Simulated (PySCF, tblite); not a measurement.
# C4H8BrNSi: geometry, infrared bands and NMR shifts

What infrared bands and NMR shifts should C4H8BrNSi (`C=C[Si@H](N)C(=C)Br`) show?

Programs: tblite 0.8.0 and PySCF 2.14.0, with density-fitted response routines of our own. Each step states its level of theory. These are calculated values for one molecule in the gas phase, unless marked as measured. Atoms count from 0, in the outputs and in this text.

**1. The starting structure**

15 atoms, charge 0, multiplicity 1; geometry from: force field or distance geometry start.

Bonds of the start (Å): C0–C1 1.32, C1–Si2 1.87, Si2–N3 1.78, Si2–C4 1.81, C4–C5 1.33, C4–Br6 1.90, C0–H7 1.11, C0–H8 1.09, C1–H9 1.08, Si2–H10 1.47, N3–H11 1.03, N3–H12 1.01, C5–H13 1.09, C5–H14 1.08.

**2. Relaxing the molecule with GFN2-xTB**

What the job is given:

```
{"job": {"kind": "relax", "xc": "GFN2-xTB", "basis": "xTB"}, "charge": 0, "multiplicity": 1}
C     -2.121000     0.581200    -1.325600
C     -1.025300    -0.099800    -1.060700
Si    -0.266000     0.201800     0.623200
N      0.414100     1.846800     0.667800
C      1.055700    -0.992300     0.970000
C      1.755900    -1.628000     0.028700
Br     1.482600    -1.362200     2.778900
H     -2.466300     1.263600    -0.515500
H     -2.661200     0.494800    -2.262900
H     -0.574100    -0.803600    -1.740900
H     -1.347000     0.028200     1.604500
H      1.360300     1.889900     1.068300
H      0.248200     2.391700    -0.171400
H      2.534900    -2.318800     0.345500
H      1.604700    -1.485400    -1.032000
```

Launch:

```sh
> OMP_NUM_THREADS=1 python probes_run.py task.json out
```

The driver reads the jobs from task.json and runs them one after another.

The log of the run:

```text
step      E/eV     max force
  0    -579.46009    2.356
  1    -579.59019    1.427
  2    -579.63813    0.717
  3    -579.66520    0.520
  4    -579.69589    0.347
  5    -579.71178    0.462
  6    -579.72680    0.383
  7    -579.73845    0.434
  8    -579.74789    0.287
  9    -579.75685    0.314
 10    -579.76747    0.311
 11    -579.77575    0.194
 12    -579.78116    0.171
 13    -579.78454    0.190
 14    -579.78795    0.171
 15    -579.79183    0.180
 16    -579.79552    0.171
 17    -579.79920    0.169
 18    -579.80372    0.194
 19    -579.80936    0.224
 20    -579.81422    0.190
 21    -579.81859    0.184
 22    -579.82342    0.179
 23    -579.82168    0.575
 24    -579.82886    0.176
 25    -579.83104    0.110
 26    -579.83359    0.132
 27    -579.83537    0.122
 28    -579.83828    0.120
 29    -579.84072    0.098
 30    -579.84226    0.101
 31    -579.84289    0.082
 32    -579.84342    0.072
 33    -579.84402    0.058
 34    -579.84492    0.073
 35    -579.84530    0.072
 36    -579.84570    0.058
 37    -579.84607    0.051
 38    -579.84641    0.056
 39    -579.84663    0.052
 40    -579.84678    0.038
 41    -579.84695    0.032
 42    -579.84721    0.046
 43    -579.84750    0.050
 44    -579.84774    0.051
 45    -579.84793    0.041
 46    -579.84811    0.028
 47    -579.84834    0.035
 48    -579.84857    0.048
 49    -579.84878    0.050
 50    -579.84898    0.041
 51    -579.84922    0.042
 52    -579.84949    0.045
 53    -579.84968    0.028
 54    -579.84979    0.025
 55    -579.84986    0.025
 56    -579.84994    0.030
 57    -579.85004    0.029
 58    -579.85012    0.022
 59    -579.85017    0.023
 60    -579.85024    0.024
 61    -579.85034    0.034
 62    -579.85053    0.040
 63    -579.85074    0.034
 64    -579.85093    0.036
 65    -579.85111    0.039
 66    -579.85134    0.047
 67    -579.85167    0.051
 68    -579.85199    0.044
 69    -579.85223    0.042
 70    -579.85243    0.038
 71    -579.85269    0.048
 72    -579.85298    0.048
 73    -579.85323    0.041
 74    -579.85344    0.045
 75    -579.85369    0.054
 76    -579.85413    0.080
 77    -579.85503    0.095
 78    -579.85569    0.064
 79    -579.85602    0.024
 80    -579.85609    0.045
 81    -579.85620    0.028
 82    -579.85631    0.026
 83    -579.85669    0.046
 84    -579.85707    0.043
 85    -579.85741    0.056
 86    -579.85786    0.063
 87    -579.85883    0.081
 88    -579.85973    0.120
 89    -579.86078    0.106
 90    -579.86221    0.108
 91    -579.86374    0.088
 92    -579.86484    0.110
 93    -579.86690    0.112
 94    -579.86865    0.146
 95    -579.86469    0.271
 96    -579.87005    0.067
 97    -579.87044    0.054
 98    -579.87099    0.046
 99    -579.87117    0.040
100    -579.87168    0.032
101    -579.87192    0.030
102    -579.87229    0.036
103    -579.87251    0.038
104    -579.87269    0.036
105    -579.87283    0.024
106    -579.87295    0.028
107    -579.87308    0.043
108    -579.87330    0.062
109    -579.87373    0.083
110    -579.87442    0.096
111    -579.87516    0.067
112    -579.87550    0.040
113    -579.87557    0.042
114    -579.87569    0.020
115    -579.87573    0.019
116    -579.87578    0.016
117    -579.87583    0.021
118    -579.87588    0.021
119    -579.87594    0.023
120    -579.87602    0.022
121    -579.87609    0.019
122    -579.87614    0.015
123    -579.87619    0.016
124    -579.87622    0.015
125    -579.87625    0.014
126    -579.87630    0.017
127    -579.87637    0.020
128    -579.87649    0.035
129    -579.87670    0.044
130    -579.87698    0.050
131    -579.87725    0.034
132    -579.87738    0.058
133    -579.87757    0.033
134    -579.87772    0.020
135    -579.87783    0.014
136    -579.87792    0.017
137    -579.87802    0.025
138    -579.87815    0.029
139    -579.87828    0.029
140    -579.87840    0.025
141    -579.87848    0.020
142    -579.87856    0.036
143    -579.87866    0.030
144    -579.87879    0.041
145    -579.87895    0.052
146    -579.87919    0.061
147    -579.87954    0.044
148    -579.87993    0.060
149    -579.88031    0.062
150    -579.88080    0.084
151    -579.88118    0.061
152    -579.88171    0.054
153    -579.88210    0.057
154    -579.88278    0.075
155    -579.88358    0.094
156    -579.88458    0.129
157    -579.88422    0.269
158    -579.88627    0.115
159    -579.88708    0.125
160    -579.88824    0.111
161    -579.88891    0.161
162    -579.88981    0.083
163    -579.89015    0.049
164    -579.89061    0.043
165    -579.89085    0.055
166    -579.89120    0.049
167    -579.89159    0.047
168    -579.89189    0.055
169    -579.89235    0.063
170    -579.89295    0.056
171    -579.89365    0.102
172    -579.89424    0.101
173    -579.89296    0.247
174    -579.89513    0.066
175    -579.89552    0.057
176    -579.89619    0.144
177    -579.89691    0.042
178    -579.89737    0.036
179    -579.89803    0.115
180    -579.89846    0.030
181    -579.89864    0.025
182    -579.89875    0.064
183    -579.89888    0.025
184    -579.89892    0.018
185    -579.89900    0.013
186    -579.89902    0.010
187    -579.89904    0.010
```

Along the way: (not every step is listed)

```
step  energy from step 0 (eV)  largest force (eV/Å)
   0                   0.0000                2.3564
   1                  -0.1301                1.4272
   2                  -0.1780                0.7173
   3                  -0.2051                0.5197
   4                  -0.2358                0.3474
   5                  -0.2517                0.4615
   6                  -0.2667                0.3831
   7                  -0.2784                0.4342
   8                  -0.2878                0.2869
  25                  -0.3709                0.1096
  42                  -0.3871                0.0456
  59                  -0.3901                0.0234
  76                  -0.3940                0.0801
  93                  -0.4068                0.1122
 110                  -0.4143                0.0961
 127                  -0.4163                0.0205
 144                  -0.4187                0.0413
 161                  -0.4288                0.1613
 178                  -0.4373                0.0361
 182                  -0.4387                0.0637
 183                  -0.4388                0.0252
 184                  -0.4388                0.0184
 185                  -0.4389                0.0129
 186                  -0.4389                0.0100
 187                  -0.4389                0.0100
```

Distances of close pairs at the start and the end, largest changes first:

```
  bond  before (Å)  after (Å)  change (Å)
Si2–C4       1.815      1.898      +0.083
Si2–N3       1.781      1.720      -0.061
 C0–H7       1.114      1.078      -0.036
C4–Br6       1.895      1.925      +0.030
N3–H11       1.028      1.008      -0.020
 C4–C5       1.334      1.319      -0.015
C5–H13       1.088      1.079      -0.009
N3–H12       1.014      1.007      -0.008
```

The next job starts from the end point, and lists it.

**3. Harmonic vibrations with GFN2-xTB**

What the job is given:

```
{"job": {"kind": "ir", "xc": "GFN2-xTB", "basis": "xTB"}, "charge": 0, "multiplicity": 1}
C     -2.114627     0.152275    -1.468384
C     -0.845784     0.363381    -1.162999
Si    -0.179605     0.449261     0.590840
N      0.743679     1.894857     0.717504
C      1.098281    -0.929245     0.852377
C      1.326908    -1.978256     0.085373
Br     2.133737    -0.732693     2.463073
H     -2.862987     0.004610    -0.706287
H     -2.471762     0.115562    -2.486770
H     -0.138639     0.510229    -1.970126
H     -1.248213     0.233783     1.581445
H      1.421647     1.980123     1.458999
H      0.310874     2.785307     0.535889
H      2.067893    -2.731125     0.304958
H      0.754185    -2.110081    -0.817805
```

The log of the run:

```text
mode    cm-1     km/mol
  1      28.0      1.63
  2      35.6      0.33
  3     104.5      2.02
  4     145.8      0.25
  5     155.7      0.74
  6     196.7      1.32
  7     242.5     19.35
  8     297.8      7.18
  9     318.5      0.38
 10     382.0     16.84
 11     451.7      2.30
 12     504.4     37.52
 13     517.8    137.48
 14     650.2    101.09
 15     665.8     93.56
 16     687.9     34.66
 17     706.7     59.58
 18     738.8      2.65
 19     829.1    286.85
 20     902.8     14.89
 21     912.2    114.80
 22     924.3     42.90
 23    1009.9      6.41
 24    1030.7     14.02
 25    1067.3     23.77
 26    1270.2      1.58
 27    1393.0      6.68
 28    1424.9      1.83
 29    1506.4     78.60
 30    1661.6     37.67
 31    1679.7     14.49
 32    2176.6    266.78
 33    3034.4     32.24
 34    3072.7     43.93
 35    3081.4      9.81
 36    3098.9     47.53
 37    3110.9     23.06
 38    3463.4      4.29
 39    3507.4      2.33
```

Which atoms move in the most intense modes:

```
cm⁻¹  km/mol                         atoms
 518   137.5   H11 35 %, H12 25 %, N3 15 %
 650   101.1                      H10 78 %
 666    93.6            H10 67 %, H14 10 %
 707    59.6    C1 29 %, Si2 21 %, C4 15 %
 829   286.9  H12 28 %, H11 25 %, Si2 20 %
 912   114.8             N3 39 %, Si2 32 %
1506    78.6   H11 46 %, H12 43 %, N3 11 %
2177   266.8                      H10 97 %
```

**4. Nuclear shieldings: PBE0/pcSseg-1**

Same as in step 3 but for these lines:

```diff
@@ -1,2 +1,2 @@
-{"job": {"kind": "ir", "xc": "GFN2-xTB", "basis": "xTB"}, "charge": 0, "multiplicity": 1}
+{"job": {"kind": "nmr", "xc": "PBE0", "basis": "pcSseg-1"}, "charge": 0, "multiplicity": 1}
 C     -2.114627     0.152275    -1.468384
```

Method: GIAO PBE0/pcSseg-1 NMR shielding, non-relativistic, gas phase.

The log of the run:

```text
coarse grid: 59360 points
cycle   1  E = -3074.5715654089  dE = -5.378e-01  |g| = 8.471e-01  |ddm| = 3.664e+00
cycle   2  E = -3074.5412927780  dE =  3.027e-02  |g| = 7.252e-01  |ddm| = 9.978e-01
cycle   3  E = -3074.6301181036  dE = -8.883e-02  |g| = 2.136e-01  |ddm| = 7.810e-01
cycle   4  E = -3074.6401058918  dE = -9.988e-03  |g| = 5.679e-02  |ddm| = 2.175e-01
cycle   5  E = -3074.6407841416  dE = -6.782e-04  |g| = 1.772e-02  |ddm| = 5.084e-02
cycle   6  E = -3074.6408575899  dE = -7.345e-05  |g| = 4.249e-03  |ddm| = 1.628e-02
cycle   7  E = -3074.6408618662  dE = -4.276e-06  |g| = 1.151e-03  |ddm| = 4.641e-03
final grid: 123800 points
cycle   8  E = -3074.6408581885  dE =  5.073e-07  |g| = 1.854e-03  |ddm| = 3.076e-03
cycle   9  E = -3074.6408562752  dE =  1.913e-06  |g| = 3.272e-03  |ddm| = 4.139e-03
cycle  10  E = -3074.6408590950  dE = -2.820e-06  |g| = 2.523e-04  |ddm| = 2.644e-03
cycle  11  E = -3074.6408591120  dE = -1.704e-08  |g| = 3.275e-05  |ddm| = 2.404e-04
cycle  12  E = -3074.6408591122  dE = -1.792e-10  |g| = 1.124e-05  |ddm| = 3.126e-05
converged SCF energy = -3074.6408591122

GIAO shielding tensors (ppm)
atom      isotropic    diamagn.    paramagn.     s11        s22        s33       span
  0 C       40.357     253.527    -213.170    -90.168     43.683    167.557    257.725
  1 C       42.803     262.988    -220.185    -74.315     33.756    168.968    243.283
  2 Si     376.577     880.661    -504.084    350.510    373.307    405.915     55.405
  3 N      252.604     316.375     -63.772    220.875    253.902    283.034     62.159
  4 C       31.211     260.651    -229.440    -77.884     51.174    120.343    198.227
  5 C       48.908     252.863    -203.956    -67.124     67.013    146.834    213.957
  6 Br    2038.471    3121.993   -1083.522   1448.216   1798.423   2868.774   1420.558
  7 H       25.368      31.290      -5.923     21.203     24.932     29.968      8.764
  8 H       25.125      28.971      -3.845     21.668     24.751     28.957      7.289
  9 H       25.166      33.114      -7.949     22.092     25.259     28.145      6.053
 10 H       26.524      29.812      -3.287     23.628     24.682     31.263      7.636
 11 H       30.670      30.106       0.563     21.195     29.628     41.187     19.992
 12 H       31.415      30.106       1.308     23.802     27.083     43.359     19.558
 13 H       25.261      29.524      -4.263     21.692     23.040     31.051      9.360
 14 H       25.562      32.713      -7.151     22.823     23.532     30.330      7.507
```

Wall time 74 s (1 thread of Arm Neoverse N1, shared host); peak memory 0.98 GiB.

The references, computed at this level on geometries of the same kind, shield at (ppm): ¹H TMS 31.72, ¹³C TMS 186.9, ²⁹Si TMS 349.2, ¹⁵N NH3 267.7, ⁷⁹Br HBr 2622. Their shielding less the atom's gives the shift. The references are single molecules in the gas phase, so shifts against H2O, NH3, PH3, H3PO4 or CFCl3 are not on the usual liquid scales and can be off by tens of ppm. Atoms listed in one row are averaged.

```
   atoms                             environment  σ (ppm)  δ (ppm)  δ scaled to CDCl3
      C4         fully substituted alkene carbon     31.2    155.7              135.2
      C0                    terminal =CH2 carbon     40.4    146.6              141.1
      C1                               alkene CH     42.8    144.1              138.7
      C5                    terminal =CH2 carbon     48.9    138.0              132.8
      H8      hydrogen on a terminal =CH2 carbon    25.13     6.59               6.32
      H9                hydrogen on an alkene CH    25.17     6.55               6.28
     H13      hydrogen on a terminal =CH2 carbon    25.26     6.46               6.19
      H7      hydrogen on a terminal =CH2 carbon    25.37     6.35               6.09
     H14      hydrogen on a terminal =CH2 carbon    25.56     6.16               5.91
     H10  hydrogen on a silicon bonded to 2 C, N    26.52     5.19                  –
H11, H12     hydrogen on a nitrogen bonded to Si    31.04     0.67                  –
     Si2             silicon bonded to 2 C, N, H    376.6    -27.4                  –
      N3              nitrogen bonded to Si, 2 H    252.6     15.1                  –
     Br6                     bromine bonded to C     2038      584                  –
```

The scaled column applies a straight-line fit of computed shieldings to shifts measured in CDCl3, with any fitted terms for Cl, Br or S neighbours (root-mean-square error 0.16 ppm for H, 1.9 ppm for C).

The run also stored atomic charges by several schemes (e):

```
atoms  Mulliken    IAO  Hirshfeld  ESP fit
   C0     -0.14  -0.27      -0.08    -0.42
   C1     -0.52  -0.44      -0.14    -0.12
  Si2      1.05   1.04       0.37     0.62
   N3     -0.62  -0.84      -0.32    -0.97
   C4     -0.48  -0.31      -0.08    -0.26
   C5     -0.06  -0.30      -0.10    -0.17
  Br6     -0.13  -0.03      -0.03    -0.05
```

Mayer bond orders: C0–C1 1.98, C1–Si2 0.88, Si2–N3 1.09, Si2–C4 0.72, C4–C5 1.95, C4–Br6 1.01.

Orbitals, density, ELF and potential are computed afterwards from the orbital file.

Frontier orbitals at PBE0/pcSseg-1, with the share of their density that lies nearest to each atom:

```
orbital  energy (eV)                                  lies on
   HOMO        -7.34               Br6 50 %; C5 25 %; C4 17 %
   LUMO        -0.70  C0, C1 about 21 % each; C4 9 %; Si2 9 %
```

ELF in a plane through or near 8 of the atoms.

Ten even steps from ' ' (0.00) to '@' (1.00):
```
                                                        
                                                        
                                                        
                    ::    --%%##::                      
                ..%%@@##==##@@@@**                      
                ..@@@@@@##%%@@@@==                      
        ..--==..  ==@@%%::..**::                        
      ::++####**::  ..==##%%++..  ..--++==..            
    ..==##%%%%##==    ..----::++******##**--..          
    ::++##%%%%##==--++**==..**@@++--%%%%++--::          
    ..++######==--++**##**::**##::--%%**##%%@@**..      
      --++==::  ::%%@@**::  ::++++####++@@@@@@@@==      
              ::++++--++++--  ..++++====@@@@@@@@::      
            ##@@@@%%::@@@@@@::  ..==::..--**##::        
          ::@@@@@@@@++@@@@@@++                          
            %%@@@@**::**@@@@--                          
              ::::      ....                            
                                                        
                                                        
                                                        
```
The map spans 11.9 Å across and 10.7 Å up, centred on the molecule. Atoms in the plane (x, y in Å): C1 (1.4, -0.2), N3 (-0.5, 2.0), C5 (-1.6, -1.7), H8 (3.4, -1.0), H11 (-1.4, 2.4), H12 (0.2, 2.8), H13 (-2.5, -2.3), H14 (-0.7, -2.2).

On the surface of density 0.002 e/bohr³ the electrostatic potential runs from -1.15 V near N3 to 1.34 V near H12.

**5. Outcome**

```
                                                              quantity                                         value
                             strongest single infrared mode (GFN2-xTB)                          829 cm⁻¹, 287 km/mol
                                          zero-point energy (GFN2-xTB)                                 67.2 kcal/mol
                                ¹³C shifts against TMS (PBE0/pcSseg-1)                155.7, 146.6, 144.1, 138.0 ppm
¹H shifts against TMS (PBE0/pcSseg-1, means over atoms taken as alike)  6.59, 6.55, 6.46, 6.35, 6.16, 5.19, 0.67 ppm
                               ²⁹Si shifts against TMS (PBE0/pcSseg-1)                                     -27.4 ppm
                                ¹⁵N shifts against NH3 (PBE0/pcSseg-1)                                      15.1 ppm
                               ⁷⁹Br shifts against HBr (PBE0/pcSseg-1)                                       584 ppm
                                 surface potential, least and greatest                            -1.15 V and 1.34 V
```

**Reading.** The optimisation took 187 steps and gained 0.439 eV; among the close pairs (by a distance rule), Si2–C4 changed most, from 1.815 to 1.898 Å. No mode is imaginary among the 39: a minimum at this level. The strongest single mode, at 829 cm⁻¹, is spread over several atoms, H12, H11, Si2 among them. GFN2-xTB is a fitted tight-binding method: band positions and strengths are rough. Its intensities can rank the bands wrongly. C4 stands next to heavy halogen, whose spin-orbit shielding this run leaves out, so the computed shift lies too far downfield, most of all for carbon beside Br or I. At PBE0/pcSseg-1: Shielding is most anisotropic at Br6 (span 1421 ppm, paramagnetic term -1084 ppm). At PBE0/pcSseg-1, counted by nearest atom on the grid, the HOMO lies on Br6 50 %; C5 25 %, the LUMO on C0, C1 about 21 % each; C4 9 %. Spin-orbit coupling is left out, which matters for shieldings and couplings at and beside the heavy atoms.
